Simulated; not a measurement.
# WSe3: a trial structure relaxed, part 2 of 3

Aim: relax WSe3 from this start, BiF3 (D0_3) type (Fm-3m, No. 225), and see where it ends.

DFT PBE, scalar-relativistic, plane waves, PAW.

### 4 Full relaxation (candidate A)

Contents of input.yaml:

```yaml
crystal:
  lattice:
    - [0.0, 3.2859141212, 3.2859141212]
    - [3.2859141212, 0.0, 3.2859141212]
    - [3.2859141212, 3.2859141212, 0.0]
  atoms:
    - { symbol: W, position: [0.0, 0.0, 0.0], spin: 0.48 }
    - { symbol: Se, position: [0.5, 0.5, 0.5] }
    - { symbol: Se, position: [0.25, 0.25, 0.25] }
    - { symbol: Se, position: [0.75, 0.75, 0.75] }
basis:
  ecutwfc: 420
kpoints:
  mp_grid: { grid: [12, 12, 12] }
hamiltonian:
  xc: pbe
scf:
  occupations: { method: gaussian, width: 0.1 }
output:
  forces: true
  stress: true
  eigenvalues: true
  populations: true
magnetization:
  spin_polarized: true
relax:
  adjacent_minimum: "off"
  f_tol: 0.01
  max_steps: 80
  cell: { stress_tol: 0.05 }
```

The run is started by

```
> dft run input.yaml --threads 1 --pin off --max-ram 2560MiB --backend cpu --events-out ev --progress --plain --runs-dir out
```

What it wrote:

```text
Warning: RAYON_NUM_THREADS=1 ignored (pool sized by the plan → 1); use --threads N
Engine: dft, aarch64-unknown-linux-gnu
Pseudopotentials: kind: paw
Pseudopotential: W, paw, valence charge 14, recommended cutoff 420 eV (normal), W.paw
Pseudopotential: Se, paw, valence charge 16, recommended cutoff 420 eV (normal), Se.paw
Functional definition: PBE
  parameter kappa = 0.804
  parameter beta = 0.06672455060314922
  exchange = pbe_x(kappa = kappa, mu = beta*pi^2/3)
  correlation = pbe_c(beta = beta)
Crystal: 4 atoms, lattice volume = 70.958 Å³
Basis set: ecut = 420 eV, 1411 PW (Γ), exchange–correlation on 64×64×64 points (8 copies of the dense FFT grid, shifted against one another)
Bands: 38, of which v1, the nominal top of the filled ones, is band 31 counted from 1 (30 counted from 0)
Symmetry: 48 space group operations
Space group: Fm-3m (ITA 225), of the structure as read, at distance tolerance 4.1e-5 Å
Magnetic group: BNS 225.116 (UNI 1618), of the structure as read, at distance tolerance 4.1e-5 Å
k-points: 72 of 1728
Non-local potential: W, projectors of the file, l = 0: 3, l = 1: 2, l = 2: 2, l = 3: 1
Non-local potential: Se, projectors of the file, l = 0: 2, l = 1: 2, l = 2: 3, l = 3: 1
PAW form: soft (Blöchl's): semilocal exchange-correlation on the pseudo side does not see the compensation charge
PAW one-centre angular grid: W, 590 points (default); XC on 64 Gauss nodes
PAW one-centre angular grid: Se, 590 points (default); XC on 64 Gauss nodes
Initial density: superposition of atomic densities (chi_scale 0.1, normalization cell)
Starting moments: Σ|m| = 0.48 μB on 1 of 4 sites
Initial wavefunctions: pseudopotential atomic-orbital guess
Functional: x = pbe(κ = 0.804, μ = 0.2195149727645171), c = pbe(β = 0.06672455060314922)
iter 1 solved again at ethr=8.76e-4 eV; its pass at ethr=3.10e-3 eV (dr2=5.43e-1 eV) is discarded
SCF iter   1: F=—  HF=-26789.579846 eV  |F-HF|=—  |Δ(HF+E_count)|=         —  Δρ=1.46e-2 (↑1.46e-2 ↓1.30e-2)  dr2=5.44e-1  dr2_m=3.88e-3  M=0.283 μB ∫|m|=0.396 μB  β_m=0.30  ethr=8.76e-4  ⟨swp⟩=1.1  Hψ=26873  notcnv=0
Mixer restart at iter 1: flushing history
preconditioner: auto → Kerker (q_TF=auto, 2.668 Å⁻¹)  [metal: Δε(μ)=0.020 eV  Ē_g=8.930 eV  σ=0.100 eV  W_gap=0.11  n_scr=14 (ndim 8)  ℏωp=21.6 eV  f_vac=0.000  D(μ)=2.44/eV (n_scr^D=14)]
spin=Collinear: Kerker preconditioning applied to the charge; magnetization (m = ρ↑ − ρ↓) channel mixes plain (no charge-response kernel on spin).
SCF iter   2: F=—  HF=-26789.498326 eV  |F-HF|=—  |Δ(HF+E_count)|=   8.15e-2  Δρ=1.13e-2 (↑1.13e-2 ↓9.94e-3)  dr2=3.06e-1  dr2_m=2.52e-3  M=0.263 μB ∫|m|=0.380 μB  β_m=0.65  ethr=8.76e-4  ⟨swp⟩=2.0  Hψ=6281  notcnv=0
SCF iter   3: F=—  HF=-26789.419676 eV  |F-HF|=—  |Δ(HF+E_count)|=   7.86e-2  Δρ=2.06e-3 (↑1.56e-3 ↓2.06e-3)  dr2=8.47e-3  dr2_m=4.53e-4  M=0.183 μB ∫|m|=0.302 μB  β_m=0.68  ethr=4.94e-4  ⟨swp⟩=2.0  Hψ=8734  notcnv=0  defer=2
SCF iter   4: F=—  HF=-26789.442806 eV  |F-HF|=—  |Δ(HF+E_count)|=         —  Δρ=3.53e-3 (↑1.60e-3 ↓3.53e-3)  dr2=1.25e-2  dr2_m=3.67e-3  M=0.092 μB ∫|m|=0.172 μB  β_m=0.68  ethr=1.37e-5  ⟨swp⟩=2.2  Hψ=9800  notcnv=0  defer=5
Mixer restart at iter 4: flushing history
SCF iter   5: F=—  HF=-26789.454444 eV  |F-HF|=—  |Δ(HF+E_count)|=   1.16e-2  Δρ=2.61e-3 (↑7.36e-4 ↓2.61e-3)  dr2=1.24e-2  dr2_m=1.40e-3  M=0.065 μB ∫|m|=0.123 μB  β_m=0.78  ethr=1.37e-5  ⟨swp⟩=2.0  Hψ=7105  notcnv=0  defer=37
SCF iter   6: F=—  HF=-26789.458090 eV  |F-HF|=—  |Δ(HF+E_count)|=   3.65e-3  Δρ=1.19e-3 (↑4.51e-4 ↓1.19e-3)  dr2=4.58e-3  dr2_m=1.51e-4  M=0.024 μB ∫|m|=0.048 μB  β_m=0.92  ethr=1.37e-5  ⟨swp⟩=2.0  Hψ=7995  notcnv=0  defer=142
SCF iter   7: F=—  HF=-26789.451606 eV  |F-HF|=—  |Δ(HF+E_count)|=   6.48e-3  Δρ=6.10e-4 (↑4.09e-4 ↓6.10e-4)  dr2=1.16e-3  dr2_m=1.25e-5  M=-0.008 μB ∫|m|=0.013 μB  β_m=0.77  ethr=7.39e-6  ⟨swp⟩=2.0  Hψ=10547  notcnv=0  defer=155
SCF iter   8: F=—  HF=-26789.455359 eV  |F-HF|=—  |Δ(HF+E_count)|=   3.75e-3  Δρ=3.82e-4 (↑3.82e-4 ↓3.46e-4)  dr2=7.74e-4  dr2_m=3.33e-7  M=0.001 μB ∫|m|=0.003 μB  β_m=0.88  ethr=1.87e-6  ⟨swp⟩=2.0  Hψ=10126  notcnv=0  defer=154
SCF iter   9: F=—  HF=-26789.457286 eV  |F-HF|=—  |Δ(HF+E_count)|=   1.93e-3  Δρ=1.80e-4 (↑1.80e-4 ↓9.13e-5)  dr2=1.48e-5  dr2_m=1.15e-5  M=0.006 μB ∫|m|=0.013 μB  β_m=0.94  ethr=1.25e-6  ⟨swp⟩=2.1  Hψ=8365  notcnv=0  defer=147
SCF iter  10: F=—  HF=-26789.457315 eV  |F-HF|=—  |Δ(HF+E_count)|=   2.94e-5  Δρ=6.89e-5 (↑6.89e-5 ↓2.62e-5)  dr2=6.47e-6  dr2_m=1.17e-6  M=0.002 μB ∫|m|=0.004 μB  β_m=0.87  ethr=2.38e-8  ⟨swp⟩=2.0  Hψ=10168  notcnv=0  defer=145
SCF iter  11: F=—  HF=-26789.457319 eV  |F-HF|=—  |Δ(HF+E_count)|=   3.89e-6  Δρ=2.34e-5 (↑2.34e-5 ↓1.78e-5)  dr2=4.57e-7  dr2_m=1.92e-7  M=0.001 μB ∫|m|=0.002 μB  β_m=0.94  ethr=1.04e-8  ⟨swp⟩=2.0  Hψ=9865  notcnv=0  defer=145
SCF iter  12: F=—  HF=-26789.457319 eV  |F-HF|=—  |Δ(HF+E_count)|=   4.42e-7  Δρ=4.22e-6 (↑2.40e-6 ↓4.22e-6)  dr2=4.98e-8  dr2_m=2.70e-9  M=-0.000 μB ∫|m|=0.000 μB  β_m=0.97  ethr=7.37e-10  ⟨swp⟩=2.0  Hψ=10019  notcnv=0  defer=145
SCF iter  13: F=—  HF=-26789.457319 eV  |F-HF|=—  |Δ(HF+E_count)|=   5.64e-8  Δρ=6.37e-7 (↑6.37e-7 ↓5.17e-7)  dr2=3.01e-10  dr2_m=1.37e-10  M=-0.000 μB ∫|m|=0.000 μB  β_m=0.98  ethr=8.03e-11  ⟨swp⟩=2.0  Hψ=7715  notcnv=0  defer=145
SCF iter  14: F=-26789.457319 eV  HF=-26789.457319 eV  |F-HF|=2.35e-9  |Δ(HF+E_count)|=  4.77e-10  Δρ=6.48e-7 (↑6.48e-7 ↓5.48e-7)  dr2=2.59e-9  dr2_m=3.32e-12  M=0.000 μB ∫|m|=0.000 μB  ethr=1.00e-12  ⟨swp⟩=5.1  Hψ=19463  notcnv=0
WARN: the starting moments were not kept: the SCF closed with an absolute magnetisation of 9.4e-6 μB, where they sum to 0.48 μB in size (1 site). That is at most 0.1 of that sum. Measured as dr2_m measures the in/out step, that magnetisation stands 1.0e-11 eV from none, at or under the dr2_threshold of 1.0e-7 eV: it is no larger than a step whose dr2_m would equal this threshold. The system may hold no moment; this SCF shows only that its start led to no more than that. To try another start: raise the starting moments (crystal.atoms[].spin, magnetization.per_species, magnetization.initial_magnetization, or on a non-collinear deck that types none of these the spinor_matrix: blocks that start its atoms; where the total moment is fixed, keep their sum and leave initial_magnetization as it is; typed ones take the place of any that the run laid by itself, positive ones on a crystal's lanthanoids without a Hubbard term where scf.initial_density.shell_occupations: [] is typed) or, if the notice of its spin-set hold's release reads "site moments contracting" or "site moments show no strong build", lengthen the hold (scf.mixing.spin_hold: { on: { confirm: 4 } }). Each may lead to a state that holds a moment. A second SCF, from the converged charge density, with the starting moments and any scf.initial_density.shell_occupations laid on it anew, would have followed, and was not run: the deck does not ask for one (magnetization.retry_lost_moments is false, the default). To let it run, set magnetization.retry_lost_moments: true and run the deck again, where that key's refused combinations let it; where memory then withholds it, that run's warning says so.
SCF 1 converged in 14 iterations: F = -26789.457319 eV  dr2 = 2.59e-9
relax step   1: F+E_penalty+E_count = -26789.45731927 eV  Δ(F+E_penalty+E_count) = +0.000e0 eV  max|allowed force component| = 9.830e-18 eV/Å  Δτ_max = 0.0000 Å  P = -1.504 GPa  Ω = 70.958 Å³  (14 SCF iters, dr2 threshold 1.00e-7 eV, accepted)
[... 22 lines left out ...]
relax step   2: F+E_penalty+E_count = -26789.45004108 eV  Δ(F+E_penalty+E_count) = +7.278e-3 eV  max|allowed force component| = 2.053e-17 eV/Å  Δτ_max = 0.0000 Å  P = +2.696 GPa  Ω = 68.665 Å³  energy of the carried Pulay correction = +3.229e-4 eV  (10 SCF iters, dr2 threshold 4.00e-7 eV, rejected (line search))
[... 18 lines left out ...]
relax step   3: F+E_penalty+E_count = -26789.46156370 eV  Δ(F+E_penalty+E_count) = -4.244e-3 eV  max|allowed force component| = 3.412e-17 eV/Å  Δτ_max = 0.0000 Å  P = -0.057 GPa  Ω = 70.119 Å³  energy of the carried Pulay correction = +1.169e-4 eV  (12 SCF iters, accepted)
[... 14 lines left out ...]
relax step   4: F+E_penalty+E_count = -26789.46157399 eV  Δ(F+E_penalty+E_count) = -1.029e-5 eV  max|allowed force component| = 3.238e-17 eV/Å  Δτ_max = 0.0000 Å  P = +0.001 GPa  Ω = 70.086 Å³  energy of the carried Pulay correction = +1.215e-4 eV  (8 SCF iters, dr2 threshold 8.16e-9 eV, accepted)
[... 13 lines left out ...]
relax step   5: F+E_penalty+E_count = -26789.46144922 eV  Δ(F+E_penalty+E_count) = +1.248e-4 eV  max|allowed force component| = 1.850e-17 eV/Å  Δτ_max = 0.0000 Å  P = +0.003 GPa  Ω = 70.086 Å³  stress off target by 2.66e-3 GPa  SCF on the basis re-selected at this cell (its energy is not comparable with the rows above)  (8 SCF iters)
basis re-selected at this cell: Δ(F+E_penalty+E_count) = +1.248e-4 eV, ΔP = +0.001 GPa vs the last step (what re-selecting the basis moved, of the pressure what is left beyond the Pulay correction that the steps carried, after the strain that the cell walked since its last selection, with what the two solves' SCF thresholds leave and, on support functions, any second-order correction that the steps lacked; it is no measure of the basis error at this ecutwfc). This SCF's stress stands 2.66e-3 GPa from its target on what of the cell is left free (relax.cell.stress_tol is 5.00e-2 GPa) and its largest allowed force component is 1.85e-17 eV/Å (relax.f_tol is 1.00e-2 eV/Å): within both
SCF converged after 8 iterations
Magnetization: 0.0000 μB (31.0000 up, 31.0000 down)
Absolute magnetization: 0.0000 μB (∫|ρ↑−ρ↓|, with the PAW one-centre terms)
Spin contamination: 0.0000 ħ² per cell (⟨S²⟩ above its minimum at these occupations)
Per-site moments (μB) at R_I (Å): [(2.3572299061161638e-7, 1.1690218208435101), (-2.1860424287180844e-8, 1.1690218208435104), (-2.58917134548896e-8, 1.1690218208435104), (-2.5891713696343224e-8, 1.1690218208435101)]
Free energy (F): -26789.461449 eV
Harris-Foulkes:  -26789.461449 eV  (|F-HF|=1.46e-11)
Internal energy: -26789.445326 eV  (E = F + TS)
E sigma→0 (E₀):  -26789.453387 eV
Entropy (-TS):   -0.016124 eV (-4.031 meV/atom)
Fermi energy:    15.748081 eV
--- Per-component energies (eV) ---
  E_band       = -1012.830544
  E_kinetic    = 802.638655
  E_local      = -6425.849920  (includes V_loc(G=0)·N_el)
  E_nonlocal   = -1779.744976
  E_hartree    = 3198.892348
  E_xc         = -578.725222
  E_vxc        = -532.612198  (∫ρ·V_xc dr)
  E_paw        = -14299.868266  (= ΣΔE_a)
  E_vpaw       = 524.954966  (= ΣTr[D̂ρ^β])
  E_aug_tail   = -0.001814  (compensation charges beyond the density's cutoff)
  E_ewald      = -7706.786131
  E_smearing   = -0.016124  (= −TS)
  E_closure    = 0.000000  (closes the sum)
  Σ components = -26789.461449   (vs F -26789.461449, Δ=0.00e0)
--- Forces (eV/Å), atoms counted from 1 ---
  atom   1  W     -0.00000000    -0.00000000     0.00000000
  atom   2  Se    -0.00000000     0.00000000     0.00000000
  atom   3  Se     0.00000000     0.00000000     0.00000000
  atom   4  Se    -0.00000000    -0.00000000    -0.00000000
  max |Σ_I F_I| component: 2.46e-18 eV/Å
--- Stress (GPa, compression-positive) ---
        0.002658      -0.000000      -0.000000
       -0.000000       0.002658      -0.000000
       -0.000000      -0.000000       0.002658
  P = ⅓ Tr σ = 0.0027 GPa (0.027 kbar)
--- Band table (eV; the first three rows and the last of 144) ---
  k-point 0 ↑: bands = ["-58.9272", "-33.1399", "-33.1399", "-33.1399", "-33.1349", "-33.1349", "-32.7917", "-32.7917", "-32.7898", "-32.7898", "-32.7898", "-32.7871", "-32.7871", "-32.7871", "-32.7850", "-32.7850", "-23.1019", "-23.1019", "-23.1019", "-1.2323", "3.4808", "4.7654", "9.8455", "9.8455", "9.8455", "11.2991", "11.2991", "11.2991", "14.2431", "14.2431", "15.1454", "15.1454", "15.1454", "18.4713", "18.4713", "18.4713", "18.5017", "23.4680"]
[... 3 lines left out ...]
--- Relaxed structure (4 steps of the walk, 3 accepted, 1 SCFs on fresh bases) ---
  F+E_penalty+E_count = -26789.46144922 eV   max|allowed force component| = 1.850e-17 eV/Å   (the final SCF, on the basis selected at the relaxed cell)
  cell:  # Å, volume = 70.0865 Å³
    - [-2.9616849941205615e-34, 3.272412426436593, 3.272412426436593]
    - [3.272412426436593, -7.006136545231436e-35, 3.272412426436593]
    - [3.272412426436593, 3.272412426436593, -4.044451551110874e-34]
  atoms:
    - { symbol: W, position: [1.2976327696371905e-35, -7.076045630423718e-36, -1.0133507881250546e-35] }
    - { symbol: Se, position: [0.5, 0.5, 0.5] }
    - { symbol: Se, position: [0.25, 0.25, 0.25] }
    - { symbol: Se, position: [0.75, 0.75, 0.75] }
--- Löwdin populations: 4 sites ---
  site symbol       q [e]    m [muB]
     0      W     13.5834     0.0000
     1     Se     15.9264    -0.0000
     2     Se     16.0555    -0.0000
     3     Se     16.0555    -0.0000
  spilling = 0.006117 (of n_electrons = 62.000000)
```

Run time: 3 min. Hardware: 1 thread of Arm Neoverse V1, shared host; peak memory 0.56 GiB.

Relaxation path:

| step | E - E(step 1) (eV/cell) | largest force component (eV/Å) | pressure (GPa) | volume (Å³) |
| --- | --- | --- | --- | --- |
| 1 | 0.0000 | 0.0000 | -1.50 | 70.96 |
| 2 | 0.0073 | 0.0000 | 2.70 | 68.67 |
| 3 | -0.0042 | 0.0000 | -0.06 | 70.12 |
| 4 | -0.0043 | 0.0000 | 0.00 | 70.09 |
| 5 | -0.0041 | 0.0000 | 0.00 | 70.09 |

Step 1 is the start. Step 5 repeats the geometry before it on a plane-wave basis chosen anew for that cell, so its energy need not be comparable with the rows above. Step 2 was tried and not accepted.

Lengths and angles in the start's conventional setting:

|  | before | after | change |
| --- | --- | --- | --- |
| a (Å) | 6.572 | 6.545 | -0.4 % |
| b (Å) | 6.572 | 6.545 | -0.4 % |
| c (Å) | 6.572 | 6.545 | -0.4 % |
| volume (Å³/atom) | 17.74 | 17.52 | -1.2 % |
| shortest distance (Å) | 2.846 | 2.834 | -0.4 % |
| space group (0.01 Å) | Fm-3m | Fm-3m | same |

Forces and stress were held to the start's 48 operations: a distortion of lower symmetry was not tested.

Site by site:

```csv
atom,Löwdin electrons
W1,13.58
Se2,15.93
Se3,16.06
Se4,16.06
```

The Löwdin counts miss 0.38 of the 62 electrons, which the atomic orbitals do not span, so they are no charges.

### 5 Stability test: the unmoved cell on a coarse mesh (candidate A)

Contents of input.yaml:

```yaml
crystal:
  lattice:
    - [-3.2724124264, 0.0, -3.2724124264]
    - [-3.2724124264, -3.2724124264, 0.0]
    - [-6.5448248529, 3.2724124264, 3.2724124264]
  atoms:
    - { symbol: W, position: [1.0, 1.0, 0.0] }
    - { symbol: W, position: [0.5, 0.5, 0.5] }
    - { symbol: Se, position: [0.25, 0.25, 0.25] }
    - { symbol: Se, position: [0.75, 0.75, 0.75] }
    - { symbol: Se, position: [0.625, 0.625, 0.125] }
    - { symbol: Se, position: [0.125, 0.125, 0.625] }
    - { symbol: Se, position: [0.875, 0.875, 0.375] }
    - { symbol: Se, position: [0.375, 0.375, 0.875] }
basis:
  ecutwfc: 420
kpoints:
  mp_grid: { grid: [6, 6, 6] }
hamiltonian:
  xc: pbe
scf:
  occupations: { method: gaussian, width: 0.1 }
output:
  forces: true
  stress: true
  eigenvalues: true
```

The run is started by

```
> dft run input.yaml --threads 1 --pin off --max-ram 2560MiB --backend cpu --events-out ev --progress --plain --runs-dir out
```

What it wrote, cut to the lines that bear on the results:

```text
[...]
SCF converged after 7 iterations
Free energy (F): -53578.949898 eV
[...]
E sigma→0 (E₀):  -53578.934749 eV
Entropy (-TS):   -0.030298 eV (-3.787 meV/atom)
Fermi energy:    15.722330 eV
[...]
--- Forces (eV/Å), atoms counted from 1 ---
  atom   1  W     -0.00000000    -0.00000000     0.00000000
  atom   2  W     -0.00000000    -0.00000000    -0.00000000
  atom   3  Se     0.00000000     0.00000000    -0.00000000
[...]
  atom   5  Se    -0.02995398     0.02995398     0.02995398
  atom   6  Se    -0.02995398     0.02995398     0.02995398
  atom   7  Se     0.02995398    -0.02995398    -0.02995398
  atom   8  Se     0.02995398    -0.02995398    -0.02995398
[...]
--- Stress (GPa, compression-positive) ---
        0.018886       0.201027       0.201027
        0.201027       0.018886      -0.201027
        0.201027      -0.201027       0.018886
  P = ⅓ Tr σ = 0.0189 GPa (0.189 kbar)
--- Band table (eV; the first three rows and the last of 32) ---
[...]
```

Wall time 22 s (1 thread of Arm Neoverse V1, shared host); peak memory 0.53 GiB.

The cell is 2 times the relaxed one, so that distortions of longer period can show.

(Part 2 of 3 ends here.)
